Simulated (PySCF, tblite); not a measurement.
# C₅H₁₃AsSi: infrared bands, NMR shifts, electronic excitations and core binding energies in gas and solvents, part 3 of 3

tblite 0.8.0 and PySCF 2.14.0. Atoms count from 0.

## (9) Shielding tensors: PBE0/pcSseg-1 in acetonitrile

Job settings and geometry (Å):

```
{"job": {"kind": "nmr", "xc": "PBE0", "basis": "pcSseg-1", "solvent": "acetonitrile", "pop": true}, "charge": 0, "multiplicity": 1}
Si     2.536257     0.689081    -0.210808
C      1.643663    -0.785715     0.576023
C      0.115184    -0.765008     0.528249
C     -0.487055    -0.607448    -0.870460
C     -1.933002    -0.142936    -0.751506
C     -1.943800     1.092784     0.141360
As    -0.702457     0.709423     1.640735
H      2.583968     0.571628    -1.701828
H      1.852612     1.976574     0.127358
H      3.944209     0.742712     0.288997
H      1.989187    -0.857523     1.621097
H      2.024076    -1.695630     0.075656
H     -0.265381    -1.698997     0.970705
H     -0.398021    -1.545502    -1.444977
H      0.080685     0.153421    -1.436586
H     -2.540374    -0.941006    -0.290080
H     -2.374342     0.062512    -1.741542
H     -1.541761     1.968115    -0.393910
H     -2.941353     1.362724     0.516456
H     -1.676628    -0.222663     2.362575
```

Method: GIAO PBE0/pcSseg-1 NMR shielding, non-relativistic, IEF-PCM acetonitrile.

The program printed:

```text
coarse grid: 71784 points
cycle   1  E = -2722.7551858470  dE = -3.920e-01  |g| = 7.651e-01  |ddm| = 4.031e+00
cycle   2  E = -2722.7330429937  dE =  2.214e-02  |g| = 6.833e-01  |ddm| = 8.680e-01
cycle   3  E = -2722.8031203932  dE = -7.008e-02  |g| = 1.466e-01  |ddm| = 6.156e-01
cycle   4  E = -2722.8082572331  dE = -5.137e-03  |g| = 3.719e-02  |ddm| = 1.632e-01
cycle   5  E = -2722.8085487700  dE = -2.915e-04  |g| = 7.404e-03  |ddm| = 3.362e-02
cycle   6  E = -2722.8085619906  dE = -1.322e-05  |g| = 1.851e-03  |ddm| = 9.042e-03
cycle   7  E = -2722.8085627281  dE = -7.375e-07  |g| = 6.529e-04  |ddm| = 2.218e-03
final grid: 150880 points
cycle   8  E = -2722.8086197165  dE = -2.326e-08  |g| = 8.835e-04  |ddm| = 2.977e-03
cycle   9  E = -2722.8086195467  dE =  1.698e-07  |g| = 1.213e-03  |ddm| = 1.915e-03
cycle  10  E = -2722.8086199065  dE = -3.598e-07  |g| = 6.746e-05  |ddm| = 1.090e-03
cycle  11  E = -2722.8086199074  dE = -9.709e-10  |g| = 9.385e-06  |ddm| = 7.583e-05
converged SCF energy = -2722.8086199074

GIAO shielding tensors (ppm)
atom      isotropic    diamagn.    paramagn.     s11        s22        s33       span
  0 Si     425.911     878.376    -452.465    403.638    408.949    465.146     61.508
  1 C      172.573     248.177     -75.604    159.448    164.865    193.405     33.956
  2 C      148.433     245.981     -97.549    114.056    159.470    171.772     57.717
  3 C      144.426     248.241    -103.815    117.622    154.266    161.390     43.769
  4 C      148.183     247.686     -99.503    120.210    157.197    167.143     46.932
  5 C      157.510     249.247     -91.737    129.043    162.824    180.662     51.619
  6 As    1471.309    2875.716   -1404.407   1223.920   1567.458   1622.550    398.630
  7 H       27.483      28.642      -1.159     23.662     26.130     32.658      8.996
  8 H       27.364      28.638      -1.274     22.925     28.488     30.679      7.753
  9 H       27.647      27.737      -0.089     24.238     24.906     33.798      9.561
 10 H       29.854      29.450       0.404     24.114     28.158     37.290     13.176
 11 H       29.790      29.192       0.598     24.307     27.542     37.520     13.214
 12 H       28.301      32.195      -3.894     23.007     27.177     34.718     11.710
 13 H       29.215      30.899      -1.684     24.078     27.246     36.321     12.243
 14 H       30.199      32.269      -2.070     24.657     30.387     35.553     10.895
 15 H       29.735      30.610      -0.875     25.378     26.889     36.939     11.562
 16 H       29.059      28.934       0.125     23.294     26.269     37.615     14.321
 17 H       29.793      30.083      -0.289     24.739     27.264     37.377     12.638
 18 H       29.377      29.086       0.291     23.649     26.337     38.144     14.495
 19 H       27.952      30.938      -2.986     21.599     23.210     39.047     17.448
```

Wall time 22 s (1 thread of AMD EPYC 9R45, shared host); peak memory 1.1 GiB.

In short: δ C3 41.0, C4 37.3, C2 37.0, C5 28.0, H7 3.74, H19 3.29 ppm (means over like atoms).

## (10) Nuclear shieldings: PBE0/pcSseg-1 in chloroform

Settings changed since step 9:

```diff
@@ -1,2 +1,2 @@
-{"job": {"kind": "nmr", "xc": "PBE0", "basis": "pcSseg-1", "solvent": "acetonitrile", "pop": true}, "charge": 0, "multiplicity": 1}
+{"job": {"kind": "nmr", "xc": "PBE0", "basis": "pcSseg-1", "solvent": "chloroform", "pop": false}, "charge": 0, "multiplicity": 1}
 Si     2.536257     0.689081    -0.210808
```

Level: GIAO PBE0/pcSseg-1 NMR shielding, non-relativistic, IEF-PCM chloroform.

The program printed:

```text
coarse grid: 71784 points
cycle   1  E = -2722.7542791776  dE = -3.912e-01  |g| = 7.655e-01  |ddm| = 4.031e+00
cycle   2  E = -2722.7309812671  dE =  2.330e-02  |g| = 6.859e-01  |ddm| = 8.645e-01
cycle   3  E = -2722.8018215397  dE = -7.084e-02  |g| = 1.515e-01  |ddm| = 6.304e-01
cycle   4  E = -2722.8073900194  dE = -5.568e-03  |g| = 3.851e-02  |ddm| = 1.724e-01
cycle   5  E = -2722.8077022728  dE = -3.123e-04  |g| = 7.871e-03  |ddm| = 3.540e-02
cycle   6  E = -2722.8077173083  dE = -1.504e-05  |g| = 1.924e-03  |ddm| = 9.424e-03
cycle   7  E = -2722.8077180977  dE = -7.894e-07  |g| = 6.965e-04  |ddm| = 2.260e-03
final grid: 150880 points
cycle   8  E = -2722.8077751504  dE =  2.608e-09  |g| = 9.661e-04  |ddm| = 3.046e-03
cycle   9  E = -2722.8077749208  dE =  2.296e-07  |g| = 1.359e-03  |ddm| = 2.197e-03
cycle  10  E = -2722.8077753843  dE = -4.635e-07  |g| = 7.489e-05  |ddm| = 1.265e-03
cycle  11  E = -2722.8077753855  dE = -1.262e-09  |g| = 9.988e-06  |ddm| = 8.444e-05
cycle  12  E = -2722.8077753855  dE = -3.183e-12  |g| = 3.960e-06  |ddm| = 1.637e-05
converged SCF energy = -2722.8077753855

GIAO shielding tensors (ppm)
atom      isotropic    diamagn.    paramagn.     s11        s22        s33       span
  0 Si     426.164     878.365    -452.201    404.104    409.230    465.158     61.054
  1 C      172.498     248.124     -75.627    159.290    164.997    193.207     33.917
  2 C      148.781     246.024     -97.243    114.715    159.320    172.307     57.592
  3 C      144.391     248.152    -103.761    117.573    154.237    161.362     43.788
  4 C      148.050     247.616     -99.565    120.187    156.927    167.038     46.851
  5 C      157.443     249.234     -91.792    129.272    162.584    180.473     51.201
  6 As    1468.360    2875.396   -1407.036   1220.634   1566.437   1618.008    397.374
  7 H       27.480      28.614      -1.133     23.658     26.124     32.659      9.001
  8 H       27.321      28.542      -1.221     22.868     28.440     30.654      7.787
  9 H       27.623      27.695      -0.073     24.199     24.884     33.785      9.586
 10 H       29.887      29.489       0.398     24.152     28.191     37.319     13.167
 11 H       29.847      29.257       0.591     24.374     27.620     37.549     13.175
 12 H       28.353      32.246      -3.893     23.039     27.267     34.754     11.715
 13 H       29.247      30.926      -1.679     24.120     27.284     36.336     12.216
 14 H       30.212      32.252      -2.040     24.670     30.402     35.563     10.893
 15 H       29.759      30.614      -0.855     25.403     26.925     36.949     11.546
 16 H       29.070      28.945       0.125     23.310     26.288     37.613     14.304
 17 H       29.823      30.089      -0.266     24.787     27.291     37.391     12.604
 18 H       29.398      29.117       0.281     23.702     26.356     38.136     14.434
 19 H       27.968      30.905      -2.938     21.615     23.265     39.023     17.408
```

Run time: 21 s. Hardware: 1 thread of AMD EPYC 9R45, shared host; peak memory 1.1 GiB.

In short: δ C3 40.8, C4 37.1, C2 36.4, C5 27.7, H7 3.77, H19 3.28 ppm (means over like atoms).

## (11) Ultraviolet spectrum: CAM-B3LYP/def2-SVPD in acetonitrile

Settings changed since step 10:

```diff
@@ -1,2 +1,2 @@
-{"job": {"kind": "nmr", "xc": "PBE0", "basis": "pcSseg-1", "solvent": "chloroform", "pop": false}, "charge": 0, "multiplicity": 1}
+{"job": {"kind": "uv", "xc": "CAM-B3LYP", "basis": "def2-SVPD", "solvent": "acetonitrile", "nstates": 6, "ntriplets": 0}, "charge": 0, "multiplicity": 1}
 Si     2.536257     0.689081    -0.210808
```

Method: TDDFT CAM-B3LYP/def2-SVPD, vertical, IEF-PCM acetonitrile (non-equilibrium linear response), core orbitals frozen in the response.

The program printed:

```text
coarse grid: 71784 points
cycle   1  E = -2723.1926637607  dE = -1.707e-01  |g| = 3.423e-01  |ddm| = 6.188e+00
cycle   2  E = -2723.2062728637  dE = -1.361e-02  |g| = 2.713e-01  |ddm| = 9.772e-01
cycle   3  E = -2723.2207880984  dE = -1.452e-02  |g| = 4.632e-02  |ddm| = 4.354e-01
cycle   4  E = -2723.2213352021  dE = -5.471e-04  |g| = 1.654e-02  |ddm| = 1.201e-01
cycle   5  E = -2723.2214066302  dE = -7.143e-05  |g| = 3.885e-03  |ddm| = 3.409e-02
cycle   6  E = -2723.2214110415  dE = -4.411e-06  |g| = 7.559e-04  |ddm| = 9.530e-03
final grid: 150880 points
cycle   7  E = -2723.2214074131  dE = -2.904e-07  |g| = 6.283e-04  |ddm| = 1.134e-02
cycle   8  E = -2723.2214074310  dE = -1.796e-08  |g| = 6.383e-04  |ddm| = 2.485e-03
cycle   9  E = -2723.2214075322  dE = -1.011e-07  |g| = 4.436e-05  |ddm| = 9.543e-04
cycle  10  E = -2723.2214075334  dE = -1.260e-09  |g| = 2.296e-05  |ddm| = 3.035e-04
cycle  11  E = -2723.2214075337  dE = -2.733e-10  |g| = 9.053e-06  |ddm| = 1.498e-04
converged SCF energy = -2723.2214075337

Static polarisability (au): isotropic 167.001, principal 157.031 168.914 175.060

Singlet excitations
state   eV       nm        f      main configurations
  1   6.0338    205.5   0.08202   H->L+1 0.75, H->L 0.11
  2   6.1797    200.6   0.10119   H->L 0.62, H->L+1 0.13, H->L+2 0.10
  3   6.8501    181.0   0.18320   H->L+5 0.28, H->L+3 0.24, H->L+2 0.16
  4   7.2819    170.3   0.00606   H-1->L 0.51, H-1->L+2 0.11, H-1->L+1 0.08
  5   7.3869    167.8   0.02621   H->L+2 0.35, H-1->L 0.16, H-1->L+1 0.14
  6   7.4560    166.3   0.02375   H-1->L+1 0.39, H->L+3 0.13, H->L+5 0.13
```

It took 38 s on 1 thread of AMD EPYC 9R45, shared host; peak memory 1.6 GiB.

In short: HOMO -7.99 eV, LUMO 1.20 eV; lowest singlet 6.03 eV.

## (12) Side by side: NMR shifts

Shifts (ppm) of some atoms, chosen among heavy atoms and hydrogens apart, with basis size and wall time:

```csv
run,C3,C2,C5,H12,H11,Si0,As6,functions,time
PBE0/pcSseg-1,40.1,35.0,27.1,2.81,1.30,-74.7,447,215,22 s
CAM-B3LYP/pcSseg-1,39.9,34.0,26.4,2.66,1.19,-75.3,463,215,29 s
PBE0/pcSseg-1 in acetonitrile,41.0,37.0,28.0,2.94,1.45,-74.1,444,215,22 s
PBE0/pcSseg-1 in chloroform,40.8,36.4,27.7,2.89,1.40,-74.3,446,215,21 s
```

The continuum's effect on the ground state:

```csv
solvent,ε,polarisation energy (Eh),μ (D)
chloroform,4.71,-0.0023,2.04
acetonitrile,35.69,-0.0034,2.26
```

## (13) Side by side: electronic excitations

Excitations and ground-state properties, with basis size and wall time:

```csv
run,lowest singlet (eV),brightest (eV),f,gap (eV),α (Å³),μ (D),functions,time
CAM-B3LYP/def2-SVPD,6.01,6.90,0.113,9.07,17.12,1.55,266,88 s
CAM-B3LYP/def2-SVPD in acetonitrile,6.03,6.85,0.183,9.19,24.75,2.27,266,38 s
```

## (14) Results

This closing draws on all 3 parts.

```
                                                              quantity                                                                 value
                             strongest single infrared mode (GFN2-xTB)                                                 1820 cm⁻¹, 864 km/mol
                                          zero-point energy (GFN2-xTB)                                                         99.4 kcal/mol
                                                           point group                                                                    C1
                                  rotational constants (main isotopes)                                                  2.08, 1.03, 0.85 GHz
                                ¹³C shifts against TMS (PBE0/pcSseg-1)                                      40.1, 36.7, 35.0, 27.1, 12.2 ppm
¹H shifts against TMS (PBE0/pcSseg-1, means over atoms taken as alike)  3.85, 3.30, 2.81, 2.16, 1.95, 1.80, 1.46, 1.36, 1.30, 1.28, 1.04 ppm
                               ²⁹Si shifts against TMS (PBE0/pcSseg-1)                                                             -74.7 ppm
                              ⁷⁵As shifts against AsH3 (PBE0/pcSseg-1)                                                               447 ppm
                                  lowest singlet (CAM-B3LYP/def2-SVPD)                                           6.01 eV (206 nm), f = 0.050
                              brightest single state of those computed                                           state 3, 6.90 eV, f = 0.113
                                                        lowest triplet                                                               5.04 eV
                                     vertical ionisation energy (ΔSCF)                                                               8.76 eV
                                      C1s binding energies, SCAN/pcX-2              C4 290.54, C3 290.45, C2 290.20, C5 290.16, C1 290.09 eV
                                     Si1s binding energies, SCAN/pcX-2                                                        Si0 1846.15 eV
                                     Si2p binding energies, SCAN/pcX-2                                                         Si0 106.60 eV
                        range of the shift of As6 (PBE0/pcSseg-1 runs)                                                        444 to 447 ppm
                                           range of the lowest singlet                                                       6.01 to 6.03 eV
```

**Reading.** The optimisation took 101 steps and gained 1.109 eV; among the close pairs (by a distance rule), Si0–C1 changed most, from 1.847 to 1.904 Å (GFN2-xTB). The lowest mode is imaginary (26i cm⁻¹), so the xTB geometry is not a minimum. The strongest single mode, at 1820 cm⁻¹, moves mainly H19. Unscaled tight-binding wavenumbers are off by several per cent, some by more. Its intensities can rank the bands wrongly. Relaxing lowered the energy by 0.188 eV in 12 steps; the close pair that moved most is Si0–H9, from 1.440 to 1.495 Å (PBE0/def2-SVP). No frequency check was run at this level, so the end point may be a saddle. The lowest singlet, at 6.01 eV, is HOMO→LUMO+1 0.73, HOMO→LUMO 0.13 and is bright; of the 10 states computed, the strongest absorption comes from state 3 at 6.90 eV. The lowest triplet lies 0.96 eV below the lowest singlet (triplets in Tamm-Dancoff, singlets in full TDDFT). ΔSCF puts the ionisation energy at 8.76 eV, 0.72 eV above −ε(HOMO). At one level, PBE0/pcSseg-1: In ppm, As6 moves most: its shift spreads over 3 ppm, from 444 (PBE0/pcSseg-1 in acetonitrile) to 447 (PBE0/pcSseg-1). The continuum holds electrostatics alone: no hydrogen bonds to the solvent, and the gas-phase geometry is kept. The lowest singlet runs from 6.01 eV (CAM-B3LYP/def2-SVPD) to 6.03 eV (CAM-B3LYP/def2-SVPD in acetonitrile), while the orbital gap spans 9.07 to 9.19 eV. The lowest state need not be the same one in every run. The runs solved for a few states only, so the brightest column depends on that window. Spin-orbit coupling is left out, which matters for shieldings and couplings at and beside the heavy atoms.
